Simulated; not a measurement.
A first try at a ladder of methods at one geometry of BGeH7OSi, SMILES BO[SiH2][GeH3], using the program's Python interface.

The script, `methods.py`:
```python
"""One geometry of BGeH7OSi, method by method."""

from pathlib import Path

import dft
import numpy as np


def main() -> None:
    geometry_ang = [
        ("B", (-0.6422, 1.7329, 0.8259)),
        ("O", (-0.5752, 0.5083, 1.5344)),
        ("Si", (0.6483, -0.3637, 0.7298)),
        ("Ge", (-0.0305, -1.2453, -1.2489)),
        ("H", (-0.0679, 2.7132, 1.1474)),
        ("H", (-1.4485, 1.8926, -0.0891)),
        ("H", (1.8759, 0.4962, 0.4869)),
        ("H", (1.1496, -1.4531, 1.6064)),
        ("H", (-0.554, -0.0868, -2.1356)),
        ("H", (-1.3058, -2.1859, -0.9275)),
    ]
    molecule = dft.Crystal.molecule()
    for symbol, xyz in geometry_ang:
        molecule = molecule.atom(symbol, xyz)

    calc = molecule.calculation().basis(gaussian="def2-SVP")

    print("functional    E (Ha)        dipole (D)   HOMO (eV)  LUMO (eV)")
    for name in ["blyp", "pbe0", "lda", "lc_wpbe", "hse06", "hf"]:
        r = calc.functional(name).forces().orbitals().run(runs_dir="runs").report
        lines = Path(r["orbitals_path"]).read_text().splitlines()
        field_of = lambda key: [line.split("=")[1].strip() for line in lines if line.startswith(key)]
        orbitals = [(27.211386 * float(e), s, float(n)) for e, s, n in zip(field_of("Ene="), field_of("Spin="), field_of("Occup="))]
        homo = max(e for e, _, n in orbitals if n > 0.5)
        lumo = min(e for e, _, n in orbitals if n < 0.5)
        dipole = 4.803205 * np.linalg.norm(r["charge_distribution"]["dipole_moment_e_ang"])
        print(f"{name:10s} {r['free_energy_ev'] / 27.211386246:14.6f} {dipole:9.3f} {homo:11.3f} {lumo:10.3f}")


if __name__ == "__main__":
    main()
```

`python methods.py` gives:
```text
functional    E (Ha)        dipole (D)   HOMO (eV)  LUMO (eV)
blyp         -2469.741527     0.950      -4.877     -2.340
pbe0         -2469.226912     1.091      -5.118     -1.521
lda          -2464.532353     0.949      -5.215     -2.834
lc_wpbe      -2469.300402     1.118      -5.192      0.877
hse06        -2469.215416     1.089      -5.111     -1.909
hf           -2466.907508     1.365      -4.441      2.267
```

No error stopped it. What is wrong with the input all the same?

The fault: an atom is missing. The change:

```diff
--- before
+++ after
@@ -20,2 +20,3 @@
         ("H", (-1.3058, -2.1859, -0.9275)),
+        ("H", (1.0155, -2.0655, -1.9091)),
     ]
```

After the fix:

```console
$ python methods.py
functional    E (Ha)        dipole (D)   HOMO (eV)  LUMO (eV)
blyp         -2470.369639     1.079      -6.390     -2.333
pbe0         -2469.860668     1.176      -7.902     -1.539
lda          -2465.157115     1.171      -6.560     -2.826
lc_wpbe      -2469.941370     1.197     -10.534      0.853
hse06        -2469.848759     1.173      -7.504     -1.927
hf           -2467.515340     1.341     -10.989      2.226
```

Caveats:
- Total energies depend on the basis set; only differences at equal settings carry meaning.
- The geometry is a force-field or estimated start, not a minimum of this method, and the basis set is short of its limit. A lower total doesn't mark the better method: functionals have no common bound, and MP2 and coupled cluster aren't variational.
- Levels such as HOMO and LUMO are orbital energies: with these approximate functionals they aren't the ionisation energy and electron affinity, and their gap isn't the fundamental gap.
- hse06 follows the composition of plane-wave codes, whose totals differ by tens of mHa, up to about 0.1 Ha, from the form usual in Gaussian-basis programs (wpbeh).
- Finished in 22 s on 1 thread of AMD EPYC 7B13 (Zen 3), with other jobs on the host, peak memory 0.34 GiB.
